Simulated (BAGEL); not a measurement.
**CH4BFSe (SMILES C[Se]BF) at HF/STO-3G (density fitting with qzvpp-jkfit)**

Aim: the vertical ionisation energy of CH4BFSe at HF/STO-3G (density fitting with qzvpp-jkfit), from 2 runs. 

The results are computed with BAGEL 1.2.2.

4 further runs of the same task are left out: 2 that didn't finish, 2 set aside as unsound or not needed. Runs told in other sessions of the task aren't counted.

**1. Starting point**

The species is CH4BFSe (8 atoms), meant as a singlet with charge 0. As SMILES, `C[Se]BF`. The shape is that of a PBE0-D4/def2-TZVP optimisation. This is one conformer, not always the lowest.

Bond lengths: C1–Se2 1.951 Å, Se2–B3 1.922 Å, B3–F4 1.322 Å, C1–H5 1.088 Å, C1–H6 1.088 Å, C1–H7 1.088 Å, B3–H8 1.198 Å. Angles: C1–Se2–B3 98.6°, Se2–B3–F4 119.1°, Se2–C1–H5 109.1°, Se2–C1–H6 108.7°, Se2–C1–H7 108.8°, Se2–B3–H8 121.2°, F4–B3–H8 119.7°, H5–C1–H6 110.1°, H5–C1–H7 110.1°, H6–C1–H7 110.1°.

**2. A single-point energy at HF/STO-3G (density fitting with qzvpp-jkfit)**

calc.json

```json
{ "bagel": [

{
  "title": "molecule",
  "basis": "sto-3g",
  "df_basis": "qzvpp-jkfit",
  "angstrom": true,
  "geometry": [
    { "atom": "C", "xyz": [      -0.616800,       1.012200,      -0.552300 ] },
    { "atom": "Se", "xyz": [       0.736900,       0.681100,       0.812600 ] },
    { "atom": "B", "xyz": [       0.806100,      -1.235400,       0.688400 ] },
    { "atom": "F", "xyz": [       1.634200,      -1.902200,       1.474400 ] },
    { "atom": "H", "xyz": [      -0.942100,       0.061000,      -0.968400 ] },
    { "atom": "H", "xyz": [      -1.457800,       1.525900,      -0.092200 ] },
    { "atom": "H", "xyz": [      -0.182300,       1.632700,      -1.332700 ] },
    { "atom": "H", "xyz": [       0.114100,      -1.832300,      -0.085600 ] }
  ]
},

{
  "title": "hf",
  "charge": 0
},

{
  "title": "print",
  "file": "orbitals.molden",
  "orbitals": true
}

]}
```

Command:

```sh
BAGEL_NUM_THREADS=1 BAGEL calc.json > calc.out
```

What it wrote:

```text
* using 1 threads per process

  ===============================================================
  ===============================================================

  *** Geometry ***

  { "atom" : "C", "xyz" : [     -1.165583,      1.912781,     -1.043696 ] },
  { "atom" : "Se", "xyz" : [      1.392539,      1.287092,      1.535591 ] },
  { "atom" : "B", "xyz" : [      1.523308,     -2.334568,      1.300887 ] },
  { "atom" : "F", "xyz" : [      3.088190,     -3.594637,      2.786212 ] },
  { "atom" : "H", "xyz" : [     -1.780311,      0.115273,     -1.830011 ] },
  { "atom" : "H", "xyz" : [     -2.754843,      2.883533,     -0.174233 ] },
  { "atom" : "H", "xyz" : [     -0.344497,      3.085356,     -2.518438 ] },
  { "atom" : "H", "xyz" : [      0.215618,     -3.462545,     -0.161761 ] },

  Number of auxiliary basis functions:      565

  Since a DF basis is specified, we compute 2- and 3-index integrals:
    o Being stored without compression. Storage requirement is 0.006 GB

  Number of basis functions:       37
  Number of electrons      :       58

    * METHOD: MOLECULE                             0.22

  *** RHF ***

  === Nuclear Repulsion ===
   239.0582970931

      * DIIS with orbital gradients will be used.

  === RHF iteration (sto-3g) ===
      0      -2535.69417374          0.01362530           0.04
      1      -2535.77637672          0.00420270           0.03
      2      -2535.78367567          0.00075627           0.03
      3      -2535.78408911          0.00008024           0.03
      4      -2535.78409499          0.00002922           0.03
      5      -2535.78409581          0.00000744           0.03
      6      -2535.78409586          0.00000203           0.03
      7      -2535.78409586          0.00000049           0.03
      8      -2535.78409586          0.00000008           0.03
      9      -2535.78409586          0.00000002           0.03
     10      -2535.78409586          0.00000001           0.03
    * SCF iteration converged.

    * Permanent dipole moment:
           (    0.431766,     0.138872,     0.460013) a.u.

    * METHOD: HF                                   0.49

    * METHOD: PRINT                                0.00

  ===============================================================
```

Run time: 0.82 s. Hardware: 1 thread of Arm Neoverse V2, shared host.

**3. The doublet cation at the same level**

job.json

```json
{ "bagel" : [

{
  "title" : "molecule",
  "basis" : "sto-3g",
  "df_basis" : "qzvpp-jkfit",
  "angstrom" : true,
  "geometry" : [
    { "atom" : "C", "xyz" : [      -0.616800,       1.012200,      -0.552300 ] },
    { "atom" : "Se", "xyz" : [       0.736900,       0.681100,       0.812600 ] },
    { "atom" : "B", "xyz" : [       0.806100,      -1.235400,       0.688400 ] },
    { "atom" : "F", "xyz" : [       1.634200,      -1.902200,       1.474400 ] },
    { "atom" : "H", "xyz" : [      -0.942100,       0.061000,      -0.968400 ] },
    { "atom" : "H", "xyz" : [      -1.457800,       1.525900,      -0.092200 ] },
    { "atom" : "H", "xyz" : [      -0.182300,       1.632700,      -1.332700 ] },
    { "atom" : "H", "xyz" : [       0.114100,      -1.832300,      -0.085600 ] }
  ]
},

{ "title" : "uhf", "charge" : 1, "nopen" : 1 },

{ "title" : "print", "file" : "orbitals.molden", "orbitals" : true }

]}
```

Command:

```sh
BAGEL_NUM_THREADS=1 BAGEL job.json > job.out
```

What it wrote:

```text
* using 1 threads per process

  ===============================================================
  ===============================================================

  *** Geometry ***

  { "atom" : "C", "xyz" : [     -1.165583,      1.912781,     -1.043696 ] },
  { "atom" : "Se", "xyz" : [      1.392539,      1.287092,      1.535591 ] },
  { "atom" : "B", "xyz" : [      1.523308,     -2.334568,      1.300887 ] },
  { "atom" : "F", "xyz" : [      3.088190,     -3.594637,      2.786212 ] },
  { "atom" : "H", "xyz" : [     -1.780311,      0.115273,     -1.830011 ] },
  { "atom" : "H", "xyz" : [     -2.754843,      2.883533,     -0.174233 ] },
  { "atom" : "H", "xyz" : [     -0.344497,      3.085356,     -2.518438 ] },
  { "atom" : "H", "xyz" : [      0.215618,     -3.462545,     -0.161761 ] },

  Number of auxiliary basis functions:      565

  Since a DF basis is specified, we compute 2- and 3-index integrals:
    o Being stored without compression. Storage requirement is 0.006 GB

  Number of basis functions:       37
  Number of electrons      :       58

    * METHOD: MOLECULE                             0.22

  *** Open-shell HF ***

  === Nuclear Repulsion ===
   239.0582970931

      * DIIS with orbital gradients will be used.

  === UHF iteration (sto-3g) ===
      0      -2535.43522438          0.02925219           0.07
      1      -2535.52844448          0.01127895           0.06
      2      -2535.54010454          0.00412031           0.06
      3      -2535.54184217          0.00068071           0.06
      4      -2535.54208954          0.00011219           0.07
      5      -2535.54212583          0.00003610           0.07
      6      -2535.54213897          0.00001695           0.07
      7      -2535.54214464          0.00001291           0.07
      8      -2535.54214993          0.00000444           0.07
      9      -2535.54214995          0.00000120           0.07
     10      -2535.54215000          0.00000054           0.07
     11      -2535.54215006          0.00000024           0.07
     12      -2535.54215008          0.00000010           0.07
     13      -2535.54215008          0.00000005           0.07
     14      -2535.54215009          0.00000004           0.07
     15      -2535.54215009          0.00000002           0.07
     16      -2535.54215009          0.00000001           0.07
     17      -2535.54215009          0.00000001           0.06
    * SCF iteration converged.

    * S^2 (UHF) is 0.7585

    * Permanent dipole moment:
           (    0.691518,    -0.166780,     0.697824) a.u.

    * METHOD: UHF                                  1.31

    * METHOD: PRINT                                0.00

  ===============================================================
```

It took 1.7 s on 1 thread of Arm Neoverse V2, shared host.

**4. What came out**

At HF/STO-3G (density fitting with qzvpp-jkfit):

| quantity | value |
| --- | --- |
| singlet CH4BFSe: total energy | -2535.78410 Eh |
| singlet CH4BFSe: dipole moment | 1.64 D |
| singlet CH4BFSe: HOMO energy | -7.37 eV |
| singlet CH4BFSe: LUMO energy | 7.51 eV |
| singlet CH4BFSe: HOMO–LUMO gap | 14.87 eV |
| doublet cation: total energy | -2535.54215 Eh |
| doublet cation: ⟨S²⟩ | 0.758 |
| vertical ionisation energy (to the doublet cation) | 6.584 eV |

The vertical ionisation energy comes to 6.58 eV (635 kJ/mol). −ε(HOMO) before ionisation, 7.37 eV, is 0.78 eV above this ionisation energy. In a minimal basis such a difference can be off by several eV, whatever the method.
